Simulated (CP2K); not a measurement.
**C2H4Cl2Si (SMILES [SiH3]/C(Cl)=C/Cl) at IPEA1-xTB**

What is the energy difference between two shapes of C2H4Cl2Si at IPEA1-xTB? 

The results are computed with CP2K 2026.2.

3 further runs of the same task are left out: 1 that didn't finish, 2 set aside as unsound or not needed.

## 1. The structure to begin with

The species is C2H4Cl2Si (9 atoms), meant as a singlet with charge 0. As SMILES, `[SiH3]/C(Cl)=C/Cl`. Geometry: relaxed at GFN2-xTB.

Bond lengths: Si1–C2 1.895 Å, C2–Cl3 1.729 Å, C2–C4 1.325 Å, C4–Cl5 1.719 Å, Si1–H6 1.462 Å, Si1–H7 1.461 Å, Si1–H8 1.461 Å, C4–H9 1.078 Å. Some angles: Si1–C2–Cl3 113.9°, Si1–C2–C4 125.7°, Cl3–C2–C4 120.4°, C2–C4–Cl5 124.9°, C2–Si1–H6 107.6°, C2–Si1–H7 107.4°, C2–Si1–H8 107.4°, C2–C4–H9 121.1°, Cl5–C4–H9 114.0°, H6–Si1–H7 111.6°.

## 2. The energy at IPEA1-xTB

Input file job.inp:

```
&GLOBAL
  PROJECT job
  RUN_TYPE ENERGY
  PRINT_LEVEL MEDIUM
&END
&FORCE_EVAL
  METHOD QS
  &DFT
    &QS
      METHOD XTB
      EPS_DEFAULT 1.0E-10
      &XTB
        GFN_TYPE TBLITE
        &TBLITE
          METHOD IPEA1
        &END
        CHECK_ATOMIC_CHARGES F
      &END
    &END
    &POISSON
      PERIODIC NONE
      POISSON_SOLVER ANALYTIC
    &END
    &SCF
      SCF_GUESS ATOMIC
      EPS_SCF 1.0E-07
      MAX_SCF 150
      ADDED_MOS 4
      &DIAGONALIZATION
        ALGORITHM STANDARD
      &END
      &MIXING
        METHOD DIRECT_P_MIXING
        ALPHA 0.4
      &END
      &SMEAR ON
        METHOD FERMI_DIRAC
        ELECTRONIC_TEMPERATURE [K] 300
      &END
    &END
    &PRINT
      &MOMENTS
        PERIODIC F
        REFERENCE COM
        MAX_MOMENT 1
      &END
      &MO ON
        ENERGIES T
        OCCUPATION_NUMBERS T
        NDIGITS 6
        &EACH
          QS_SCF 0
        &END
        ADD_LAST NUMERIC
      &END
      &HIRSHFELD OFF
      &END
    &END
  &END
  &SUBSYS
    &CELL
      ABC 11.8 12.2 11.6
      PERIODIC NONE
    &END
    &COORD
      SCALED T
      Si   0.43401525   0.42165287   0.45218922
      C    0.54166610   0.50095287   0.54009526
      Cl   0.66213983   0.42682090   0.57349871
      C    0.53074407   0.60376762   0.57520733
      Cl   0.62963390   0.67412090   0.65501681
      H    0.33786017   0.49435287   0.43064009
      H    0.48941949   0.38869467   0.34498319
      H    0.40077034   0.32587910   0.51986509
      H    0.45601186   0.65078566   0.55485819
    &END
  &END
&END
```

Command:

```console
$ OMP_NUM_THREADS=1 cp2k.psmp -i job.inp -o job.out
```

What it wrote:

```text
CP2K| version string:                                       CP2K version 2026.2
[...]
 GLOBAL| Method name                                                        CP2K
[...]
 GLOBAL| Run type                                                         ENERGY
[...]
                             - Atoms:                                          9
[...]
                             - Spherical basis functions:                     45
[...]
 Number of electrons:                                                         30
[...]
  *** SCF run converged in    13 steps ***
[...]
  Fermi energy:                                                -0.30482111966338
[...]
 TB_DIPOLE| Moment [Debye]         -1.72415903       0.28655882      -0.77769949
 TB_DIPOLE| Derivative [a.u.]       0.00000000       0.00000000       0.00000000
[...]
 ENERGY| Total FORCE_EVAL ( QS ) energy [hartree]            -17.666813595778514
[...]
```

It took 0.42 s on 1 thread of Arm Neoverse N1, shared host; peak memory 0.14 GiB.

## 3. The distorted shape at the same level

Input file mol.inp:

```
&GLOBAL
    PROJECT_NAME mol
    RUN_TYPE ENERGY
    PRINT_LEVEL MEDIUM
&END GLOBAL

&FORCE_EVAL
    METHOD QS
    &DFT
        &QS
            METHOD XTB
            EPS_DEFAULT 1.0E-10
            &XTB
                GFN_TYPE TBLITE
                &TBLITE
                    METHOD IPEA1
                &END TBLITE
                CHECK_ATOMIC_CHARGES F
            &END XTB
        &END QS
        # cluster boundary conditions
        &POISSON
            PERIODIC NONE
            POISSON_SOLVER ANALYTIC
        &END POISSON
        &SCF
            SCF_GUESS ATOMIC
            EPS_SCF 1.0E-07
            MAX_SCF 150
            ADDED_MOS 4
            &DIAGONALIZATION
                ALGORITHM STANDARD
            &END DIAGONALIZATION
            &MIXING
                METHOD DIRECT_P_MIXING
                ALPHA 0.4
            &END MIXING
            &SMEAR ON
                METHOD FERMI_DIRAC
                ELECTRONIC_TEMPERATURE [K] 300
            &END SMEAR
        &END SCF
        &PRINT
            &MOMENTS
                PERIODIC F
                REFERENCE COM
                MAX_MOMENT 1
            &END MOMENTS
            &MO ON
                ENERGIES T
                OCCUPATION_NUMBERS T
                NDIGITS 6
                &EACH
                    QS_SCF 0
                &END EACH
                ADD_LAST NUMERIC
            &END MO
            &HIRSHFELD OFF
            &END HIRSHFELD
        &END PRINT
    &END DFT
    # atoms, cell and kinds
    &SUBSYS
        # box in angstrom
        &CELL
            ABC 11.8 12.4 11.5
            PERIODIC NONE
        &END CELL
        &COORD
            SCALED T
            Si   0.43532703   0.41828903   0.44437530
            C    0.54529441   0.49892613   0.53522557
            Cl   0.66203017   0.42707202   0.56834409
            C    0.53089186   0.59741887   0.56922226
            Cl   0.62839907   0.67714500   0.65332383
            H    0.33796983   0.48626831   0.43370548
            H    0.48827314   0.38353516   0.34667617
            H    0.40698381   0.32285500   0.51627357
            H    0.45903949   0.64898387   0.55479174
        &END COORD
    &END SUBSYS
&END FORCE_EVAL
```

Command:

```console
$ OMP_NUM_THREADS=1 cp2k.psmp -i mol.inp > mol.out 2>&1
```

What it wrote:

```text
CP2K| version string:                                       CP2K version 2026.2
[...]
 GLOBAL| Method name                                                        CP2K
[...]
 GLOBAL| Run type                                                         ENERGY
[...]
                             - Atoms:                                          9
[...]
                             - Spherical basis functions:                     45
[...]
 Number of electrons:                                                         30
[...]
  *** SCF run converged in    14 steps ***
[...]
  Fermi energy:                                                -0.29596893693713
[...]
 TB_DIPOLE| Moment [Debye]         -1.95319525      -0.45087660      -1.31309433
 TB_DIPOLE| Derivative [a.u.]       0.00000000       0.00000000       0.00000000
[...]
 ENERGY| Total FORCE_EVAL ( QS ) energy [hartree]            -17.653591295621855
[...]
```

It took 0.42 s on 1 thread of Arm Neoverse N1, shared host; peak memory 0.14 GiB.

## 4. Outcome

At IPEA1-xTB:

| quantity | value |
| --- | --- |
| first shape: total energy | -17.66681 Eh |
| first shape: dipole moment (from atomic charges alone) | 1.91 D |
| first shape: HOMO energy | -11.92 eV |
| first shape: LUMO energy | -7.40 eV |
| first shape: HOMO–LUMO gap | 4.52 eV |
| distorted shape: total energy | -17.65359 Eh |
| distorted shape: dipole moment (from atomic charges alone) | 2.40 D |
| distorted shape: HOMO energy | -11.99 eV |
| distorted shape: LUMO energy | -7.16 eV |
| distorted shape: HOMO–LUMO gap | 4.83 eV |
| energy change with the atoms displaced | 0.360 eV |

**Reading.** With the atoms displaced the energy rises by 0.36 eV (8.3 kcal/mol). The first shape isn't relaxed at this level, so the change isn't measured from a minimum. The dipole (first shape) comes from point charges on the atoms alone, without atomic dipoles, so it is partial. The dipole (distorted shape) comes from point charges on the atoms alone, without atomic dipoles, so it is partial.
